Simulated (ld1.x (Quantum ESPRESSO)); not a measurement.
**Pseudopotential generation for zirconium: ultrasoft, LDA (PZ)**

Task: generate the file, and judge it by its errors in other configurations, its logarithmic derivatives, its ghosts and its cutoff.

Method: ld1.x (Quantum ESPRESSO) 7.5, LDA (PZ), scalar-relativistic.

2 further runs of the same task are left out: 1 that didn't finish, 1 set aside as unsound or not needed.

### 1 The atom and the settings

The settings as typed:

```
element                 : zirconium (Zr, Z = 40)
type                    : ultrasoft
frozen core             : [Ar] 3d10
valence charge          : 12
reference configuration : 4s2 4p6 4d2 5s1.75 5p0.25
partial waves           : 4s (bound): rcut 1.90, rcutus 2.40 bohr; 5s (bound): rcut 1.90, rcutus 2.40 bohr; 4p (bound): rcut 1.80, rcutus 2.10 bohr; 5p (bound): rcut 1.80, rcutus 2.10 bohr; 4d (bound): rcut 2.40, rcutus 2.65 bohr; 4d channel at 0.8 Ry: rcut 2.40, rcutus 2.65 bohr
local potential         : all-electron potential smoothed inside 2.25 bohr (lloc = -1)
core correction         : not asked for
augmentation charge     : PSQ, inside the norm-conserving radii
```

### 2 Generation

Input file Zr.in:

```
 &input
   title='Zr', zed=40., rel=1, dft='PZ', iswitch=3,
   config='[Kr] 4d2 5s1.75 5p0.25',
   nld=3, rlderiv=2.90, eminld=-6.0, emaxld=5.0, deld=0.02
 /
 &inputp
   pseudotype=3, tm=.true., lloc=-1, rcloc=2.25,
   nlcc=.false.,
   which_augfun='PSQ', rmatch_augfun_nc=.true.,
   file_pseudopw='Zr.UPF', file_wfcaegen='ae.wfc', file_wfcncgen='nc.wfc', file_beta='beta', file_chi='chi', file_wfcusgen='us.wfc'
 /
6
4S  1  0   2.00   0.00  1.90  2.40  0.0
5S  2  0   1.75   0.00  1.90  2.40  0.0
4P  2  1   6.00   0.00  1.80  2.10  0.0
5P  3  1   0.25   0.00  1.80  2.10  0.0
4D  3  2   2.00   0.00  2.40  2.65  0.0
4D  3  2   0.00   0.80  2.40  2.65  0.0
 &test
   configts(1)='4s2 4p6 4d2 5s1.75 5p0.25'
 /
```

Started as:

```bash
ld1.x < Zr.in > Zr.out
```

What the program wrote to Zr.out (without the banner and most projector matrices):

```text
     Program LD1 v.7.5
     --------------------------- All-electron run ----------------------------

     Zr
     scalar relativistic calculation

     atomic number is 40.00
     dft =PZ   lsd =0 sic =0 latt =0  beta=0.20 tr2=1.0E-14
     Exchange-correlation= PZ
                           (   1   1   0   0   0   0   0)
     mesh =1225 r(mesh) = 100.59681 a.u. xmin = -7.00 dx = 0.01250
     1 Ry =  13.60569312 eV, c = 137.03599908

     n l     nl                  e(Ry)          e(Ha)          e(eV)
     1 0     1S 1( 2.00)     -1308.2359      -654.1180    -17799.4567
     2 0     2S 1( 2.00)      -181.3303       -90.6651     -2467.1240
     2 1     2P 1( 6.00)      -161.8351       -80.9175     -2201.8787
     3 0     3S 1( 2.00)       -29.6905       -14.8452      -403.9593
     3 1     3P 1( 6.00)       -23.3403       -11.6702      -317.5613
     4 0     4S 1( 2.00)        -4.0301        -2.0151       -54.8324
     4 1     4P 1( 6.00)        -2.4122        -1.2061       -32.8191
     3 2     3D 1(10.00)       -12.8819        -6.4410      -175.2674
     4 2     4D 1( 2.00)        -0.2950        -0.1475        -4.0136
     5 0     5S 1( 1.75)        -0.3523        -0.1761        -4.7929
     5 1     5P 1( 0.25)        -0.1261        -0.0630        -1.7153

     final scf error:  9.8E-15 reached in  38 iterations

     Etot =   -7189.136461 Ry,   -3594.568230 Ha,  -97813.184507 eV

     Ekin =    7389.781954 Ry,    3694.890977 Ha,  100543.105512 eV
     Encl =  -17317.639595 Ry,   -8658.819798 Ha, -235618.489946 eV
     Eh   =    2958.513085 Ry,    1479.256543 Ha,   40252.621140 eV
     Exc  =    -219.791905 Ry,    -109.895953 Ha,   -2990.421212 eV

     normalization and overlap integrals

     s(1S/1S) =  1.000000  <r> =   0.0371  <r2> =    0.0019  r(max) =   0.0241
     s(2S/2S) =  1.000000  <r> =   0.1628  <r2> =    0.0312  r(max) =   0.1368
     s(2P/2P) =  1.000000  <r> =   0.1418  <r2> =    0.0246  r(max) =   0.1093
     s(3S/3S) =  1.000000  <r> =   0.4594  <r2> =    0.2420  r(max) =   0.4111
     s(3P/3P) =  1.000000  <r> =   0.4628  <r2> =    0.2497  r(max) =   0.4010
     s(4S/4S) =  1.000000  <r> =   1.2116  <r2> =    1.6671  r(max) =   1.0764
     s(4P/4P) =  1.000000  <r> =   1.3686  <r2> =    2.1539  r(max) =   1.1748
     s(3D/3D) =  1.000000  <r> =   0.4528  <r2> =    0.2481  r(max) =   0.3451
     s(4D/4D) =  1.000000  <r> =   2.2791  <r2> =    6.4883  r(max) =   1.6058
     s(5S/5S) =  1.000000  <r> =   3.6763  <r2> =   15.4403  r(max) =   3.1147
     s(5P/5P) =  1.000000  <r> =   5.0461  <r2> =   29.5444  r(max) =   4.1005

     ------------------------ End of All-electron run ------------------------

     --------------------- Generating US pseudopotential ---------------------

      Generating local potential from pseudized AE potential:
      Matching radius rcloc =   2.2500

      Local pseudo, rcloc= 2.250 Estimated cut-off energy=     4.88 Ry
      Wfc-us  4S rcutus= 2.426  Estimated cut-off energy=     9.80 Ry
      Wfc-us  5S rcutus= 2.426  Estimated cut-off energy=    20.13 Ry
      Wfc-us  4P rcutus= 2.088  Estimated cut-off energy=    19.35 Ry
      Wfc-us  5P rcutus= 2.088  Estimated cut-off energy=    35.50 Ry
      Wfc-us  4D rcutus= 2.681  Estimated cut-off energy=    16.08 Ry
      Wfc-us  4D rcutus= 2.681  Estimated cut-off energy=    27.85 Ry

     Q pseudized with Bessel functions
     Expected ecutrho=     125.7006 due to l1=  1   l2=  2

     ------------------- End of pseudopotential generation -------------------

     [... the all-electron block is printed once more ...]


     Computing logarithmic derivative in   2.90778
     Computing logarithmic derivative in   2.90778
     Computing the partial wave expansion
     R is outside the sphere for l=    0 j= 0.00
     R is outside the sphere for l=    0 j= 0.00
     R is outside the sphere for l=    1 j= 0.00
     R is outside the sphere for l=    1 j= 0.00
     R is outside the sphere for l=    2 j= 0.00
     R is outside the sphere for l=    2 j= 0.00

     ---------------------- Testing the pseudopotential ----------------------

     Zr
     scalar relativistic calculation

     atomic number is 40.00   valence charge is 12.00
     dft =PZ   lsd =0 sic =0 latt =0  beta=0.20 tr2=1.0E-14
     mesh =1225 r(mesh) = 100.59681 xmin = -7.00 dx = 0.01250

     n l     nl             e AE (Ry)        e PS (Ry)    De AE-PS (Ry)
     1 0     4S   1( 2.00)       -4.03011       -4.03008       -0.00003
     2 1     4P   1( 6.00)       -2.41216       -2.41213       -0.00002
     3 2     4D   1( 2.00)       -0.29500       -0.29498       -0.00001
     2 0     5S   1( 1.75)       -0.35227       -0.35227       -0.00000
     3 1     5P   1( 0.25)       -0.12607       -0.12607       -0.00000

     eps = 2.6E-15  iter =  4

     Etot =   -7189.136461 Ry,   -3594.568230 Ha,  -97813.184507 eV
     Etotps =   -94.988552 Ry,     -47.494276 Ha,   -1292.385088 eV

     Ekin =      26.671948 Ry,      13.335974 Ha,     362.890342 eV
     Encl =    -180.657153 Ry,     -90.328577 Ha,   -2457.965790 eV
     Ehrt =      74.657622 Ry,      37.328811 Ha,    1015.768700 eV
     Ecxc =     -11.113691 Ry,      -5.556846 Ha,    -151.209473 eV
     Epseu=      -4.547278 Ry,      -2.273639 Ha,     -61.868866 eV

     ---------------------- End of pseudopotential test ----------------------
```

It took 1.6 s on 1 thread, shared host. (Generation and the later configuration tests together.)

Partial waves on a coarse radial grid (AE all-electron, PS pseudo):

```
r (bohr)    4s AE   4s PS    5p AE    5p PS
   0.132   0.3195  0.1782  -0.0457  -0.0193
   0.265  -0.4090  0.3495   0.0991  -0.0735
   0.398  -0.5079  0.5044   0.1047  -0.1502
   0.530  -0.0823  0.6356   0.0174  -0.2318
   0.663   0.4179  0.7396  -0.0834  -0.3019
   0.795   0.7843  0.8119  -0.1580  -0.3456
   0.928   0.9865  0.8521  -0.1975  -0.3557
   1.060   1.0504  0.8606  -0.2040  -0.3320
   1.193   1.0210  0.8400  -0.1849  -0.2802
   1.325   0.9373  0.7951  -0.1480  -0.2114
   1.458   0.8271  0.7305  -0.0995  -0.1351
   1.590   0.7107  0.6534  -0.0453  -0.0613
   1.723   0.5977  0.5687   0.0115   0.0067
   1.855   0.4956  0.4837   0.0676   0.0669
   1.988   0.4055  0.4020   0.1219   0.1219
   2.120   0.3292  0.3287   0.1726   0.1726
   2.252   0.2653  0.2653   0.2194   0.2194
   2.385   0.2122  0.2122   0.2624   0.2624
   2.518   0.1688  0.1688   0.3010   0.3010
   2.650   0.1340  0.1340   0.3350   0.3350
   2.782   0.1060  0.1060   0.3650   0.3650
   2.915   0.0835  0.0835   0.3911   0.3911
   3.048   0.0656  0.0656   0.4136   0.4136
   3.180   0.0515  0.0515   0.4323   0.4323
   3.312   0.0404  0.0404   0.4478   0.4478
   3.445   0.0315  0.0315   0.4604   0.4604
```

### 3 Testing the new file in other configurations

Input file Zr.test.in:

```
 &input
   title='Zr', zed=40., rel=1, dft='PZ', iswitch=2,
   config='[Kr] 4d2 5s1.75 5p0.25'
 /
 &test
   file_pseudo='Zr.UPF', nconf=10,
   configts(1)='4s2 4p6 4d2 5s1.75 5p0.25',
   configts(2)='4s2 4p6 4d2 5s2 5p0',
   configts(3)='4s2 4p6 4d2 5s1 5p0',
   configts(4)='4s2 4p6 4d2 5s0 5p0',
   configts(5)='4s2 4p6 4d2 5s1 5p1',
   configts(6)='4s2 4p5 4d2 5s2 5p0',
   configts(7)='4s2 4p6 4d1 5s0 5p0',
   configts(8)='4s2 4p6 4d3 5s0 5p0',
   configts(9)='4s2 4p6 4d2 5s1.75 5p0.25', lsdts(9)=1,
   configts(10)='4s2 4p6 4d2 5s2 5p0', lsdts(10)=1
 /
```

Started as:

```bash
ld1.x < Zr.test.in > Zr.test.out
```

Zr.test.out, the pseudopotential blocks:

```text
     ---------------------- Testing the pseudopotential ----------------------

     Zr
     scalar relativistic calculation

     atomic number is 40.00   valence charge is 12.00
     dft =PZ   lsd =0 sic =0 latt =0  beta=0.20 tr2=1.0E-14
     mesh =1225 r(mesh) = 100.59681 xmin = -7.00 dx = 0.01250

     n l     nl             e AE (Ry)        e PS (Ry)    De AE-PS (Ry)
     1 0     4S   1( 2.00)       -4.03011       -4.03008       -0.00003
     2 1     4P   1( 6.00)       -2.41216       -2.41213       -0.00002
     3 2     4D   1( 2.00)       -0.29500       -0.29498       -0.00001
     2 0     5S   1( 1.75)       -0.35227       -0.35227       -0.00000
     3 1     5P   1( 0.25)       -0.12607       -0.12607       -0.00000

     eps = 2.6E-15  iter =  4

     Etot =   -7189.136461 Ry,   -3594.568230 Ha,  -97813.184506 eV
     Etotps =   -94.988552 Ry,     -47.494276 Ha,   -1292.385088 eV

     Ekin =      26.671948 Ry,      13.335974 Ha,     362.890342 eV
     Encl =    -180.657153 Ry,     -90.328577 Ha,   -2457.965790 eV
     Ehrt =      74.657622 Ry,      37.328811 Ha,    1015.768700 eV
     Ecxc =     -11.113691 Ry,      -5.556846 Ha,    -151.209473 eV
     Epseu=      -4.547278 Ry,      -2.273639 Ha,     -61.868866 eV

     ---------------------- End of pseudopotential test ----------------------

     ---------------------- Testing the pseudopotential ----------------------

     Zr
     [...]
     n l     nl             e AE (Ry)        e PS (Ry)    De AE-PS (Ry)
     1 0     4S   1( 2.00)       -4.00656       -4.00593       -0.00063
     2 1     4P   1( 6.00)       -2.38873       -2.38855       -0.00018
     3 2     4D   1( 2.00)       -0.27465       -0.27466        0.00001
     2 0     5S   1( 2.00)       -0.33776       -0.33771       -0.00004
     3 1     5P   1( 0.00)       -0.11395       -0.11404        0.00008

     eps = 9.8E-16  iter =  9

     Etot =   -7189.192687 Ry,   -3594.596343 Ha,  -97813.949498 eV
     Etotps =   -95.044770 Ry,     -47.522385 Ha,   -1293.149979 eV
     dEtot_ae =      -0.056226 Ry
     dEtot_ps =      -0.056218 Ry,   Delta E=      -0.000007 Ry

     [...]
     ---------------------- End of pseudopotential test ----------------------

     ---------------------- Testing the pseudopotential ----------------------

     Zr
     [...]
     n l     nl             e AE (Ry)        e PS (Ry)    De AE-PS (Ry)
     1 0     4S   1( 2.00)       -4.50318       -4.50238       -0.00080
     2 1     4P   1( 6.00)       -2.88496       -2.88424       -0.00073
     3 2     4D   1( 2.00)       -0.74879       -0.74845       -0.00034
     2 0     5S   1( 1.00)       -0.75141       -0.75151        0.00010
     3 1     5P   1( 0.00)       -0.47326       -0.47323       -0.00003

     eps = 8.1E-15  iter =  8

     Etot =   -7188.652329 Ry,   -3594.326165 Ha,  -97806.597558 eV
     Etotps =   -94.504335 Ry,     -47.252167 Ha,   -1285.796977 eV
     dEtot_ae =       0.484132 Ry
     dEtot_ps =       0.484217 Ry,   Delta E=      -0.000085 Ry

     [...]
     ---------------------- End of pseudopotential test ----------------------

     ---------------------- Testing the pseudopotential ----------------------

     Zr
     [...]
     n l     nl             e AE (Ry)        e PS (Ry)    De AE-PS (Ry)
     1 0     4S   1( 2.00)       -5.07909       -5.07847       -0.00062
     2 1     4P   1( 6.00)       -3.45843       -3.45704       -0.00138
     3 2     4D   1( 2.00)       -1.28719       -1.28649       -0.00070
     2 0     5S   1( 0.00)       -1.19612       -1.19652        0.00040
     3 1     5P   1( 0.00)       -0.86332       -0.86285       -0.00047

     eps = 1.4E-16  iter =  8

     Etot =   -7187.679100 Ry,   -3593.839550 Ha,  -97793.356098 eV
     Etotps =   -93.530748 Ry,     -46.765374 Ha,   -1272.550660 eV
     dEtot_ae =       1.457361 Ry
     dEtot_ps =       1.457804 Ry,   Delta E=      -0.000442 Ry

     [...]
     ---------------------- End of pseudopotential test ----------------------

     ---------------------- Testing the pseudopotential ----------------------

     Zr
     [...]
     n l     nl             e AE (Ry)        e PS (Ry)    De AE-PS (Ry)
     1 0     4S   1( 2.00)       -4.09774       -4.10011        0.00237
     2 1     4P   1( 6.00)       -2.47932       -2.48021        0.00089
     3 2     4D   1( 2.00)       -0.35291       -0.35313        0.00022
     2 0     5S   1( 1.00)       -0.39239       -0.39272        0.00034
     3 1     5P   1( 1.00)       -0.15736       -0.15721       -0.00015

     eps = 9.8E-15  iter =  7

     Etot =   -7188.963567 Ry,   -3594.481784 Ha,  -97810.832169 eV
     Etotps =   -94.815471 Ry,     -47.407736 Ha,   -1290.030202 eV
     dEtot_ae =       0.172894 Ry
     dEtot_ps =       0.173081 Ry,   Delta E=      -0.000187 Ry

     [...]
     ---------------------- End of pseudopotential test ----------------------
```

5 tests gave no usable energy difference (4s2 4p5 4d2 5s2 5p0; 4s2 4p6 4d1 5s0 5p0; 4s2 4p6 4d3 5s0 5p0); the test run stopped with "negative rho".

Excitation and ionisation energies from 4s2 4p6 4d2 5s1.75 5p0.25, with the error of the potential.

```csv
valence configuration,charge,ΔE all-electron (eV),error AE − PS (meV)
4s2 4p6 4d2 5s2 5p0,0,-0.765,-0.1
4s2 4p6 4d2 5s1 5p0,+1,6.587,-1.2
4s2 4p6 4d2 5s0 5p0,+2,19.828,-6.0
4s2 4p6 4d2 5s1 5p1,0,2.352,-2.5
```

### 4 Does it scatter like the atom?

Taken from the files of the generation run. The phase is arctan(r·u′/u) with u = r·R, unwrapped, with energies in Ry. A pole is an energy at which the radial function vanishes at the test radius. The pseudo phase is shifted by a multiple of π to meet the all-electron one at the reference energy. Levels narrower than the energy grid can be missing from the poles. Left out: s, where the overlap operator is not positive , so their phases aren't trusted. The last column is the largest difference on the grid between −1 and +1 Ry.

| channel | radius (bohr) | reference (Ry) | poles AE | poles PS | window around the reference with phases within 0.05 rad (Ry) | largest difference near zero (rad) |
| --- | --- | --- | --- | --- | --- | --- |
| p | 2.91 | -0.13 | -2.33, 3.04 | -2.33, 2.78 | below 3.4 | 0.011 |
| d | 2.91 | -0.29 | 0.18 | 0.18, 3.95 | below 1.9 | 0.002 |

Phases (rad) along the scan:

```csv
E (Ry),p AE,p PS,d AE,d PS
-6.00,1.420,1.420,1.428,1.427
-5.48,1.412,1.411,1.421,1.420
-4.96,1.401,1.401,1.413,1.412
-4.44,1.388,1.388,1.403,1.403
-3.92,1.371,1.371,1.392,1.391
-3.40,1.343,1.343,1.377,1.376
-2.88,1.277,1.277,1.358,1.357
-2.36,-1.517,-1.517,1.332,1.331
-1.84,-1.776,-1.777,1.291,1.290
-1.32,-1.848,-1.848,1.214,1.212
-0.80,-1.936,-1.936,0.975,0.974
-0.28,-2.101,-2.101,-0.946,-0.946
0.24,-2.564,-2.565,-1.598,-1.598
0.76,-3.740,-3.750,-1.760,-1.760
1.28,-4.340,-4.351,-1.917,-1.919
1.80,-4.537,-4.550,-2.253,-2.288
2.32,-4.633,-4.650,-3.399,-3.653
2.84,-4.693,-4.720,-4.256,-4.395
3.36,-4.740,-4.786,-4.495,-4.597
3.88,-4.781,-4.879,-4.598,-4.701
4.40,-4.826,-5.150,-4.660,-4.783
4.92,-4.884,-7.106,-4.705,-4.877
```

### 5 Plane-wave convergence, by spherical Bessel functions

A separate test, outside the generator: the pseudo-atom's Hamiltonian at the reference potential is diagonalised in spherical Bessel functions j_l(qr) that vanish at 20 bohr, with q² up to the cutoff.

No cutoffs are read. The overlap operator is not positive in s (lowest eigenvalue -0.021), so the test is not defined there. The ghost test is not conclusive.

### 6 Outcome

| quantity | value |
| --- | --- |
| cutoffs | not determined |
| bound ghosts | not determined |
| largest test error (AE − PS) | -6.0 meV, for 4s2 4p6 4d2 5s0 5p0 (5 tests unsolved) |
| largest phase difference near zero energy, channels read | 0.011 rad |
| lowest eigenvalue of the overlap (Bessel basis) | -0.021 (s) |
| density cutoff estimated by the generator | 126 Ry |

In words: The overlap operator is not positive definite in s, so a plane-wave run would break down once the basis is large enough. By total energies transferability is good where solved: the largest error is 6.0 meV on 19.8 eV, for 4s2 4p6 4d2 5s0 5p0. The test run broke off, so later configurations gave nothing; the verdict rests on few tests. No cutoffs are read. Ghosts could not be judged. Near zero energy the phases of the channels with partial waves that could be evaluated agree within 0.011 rad.
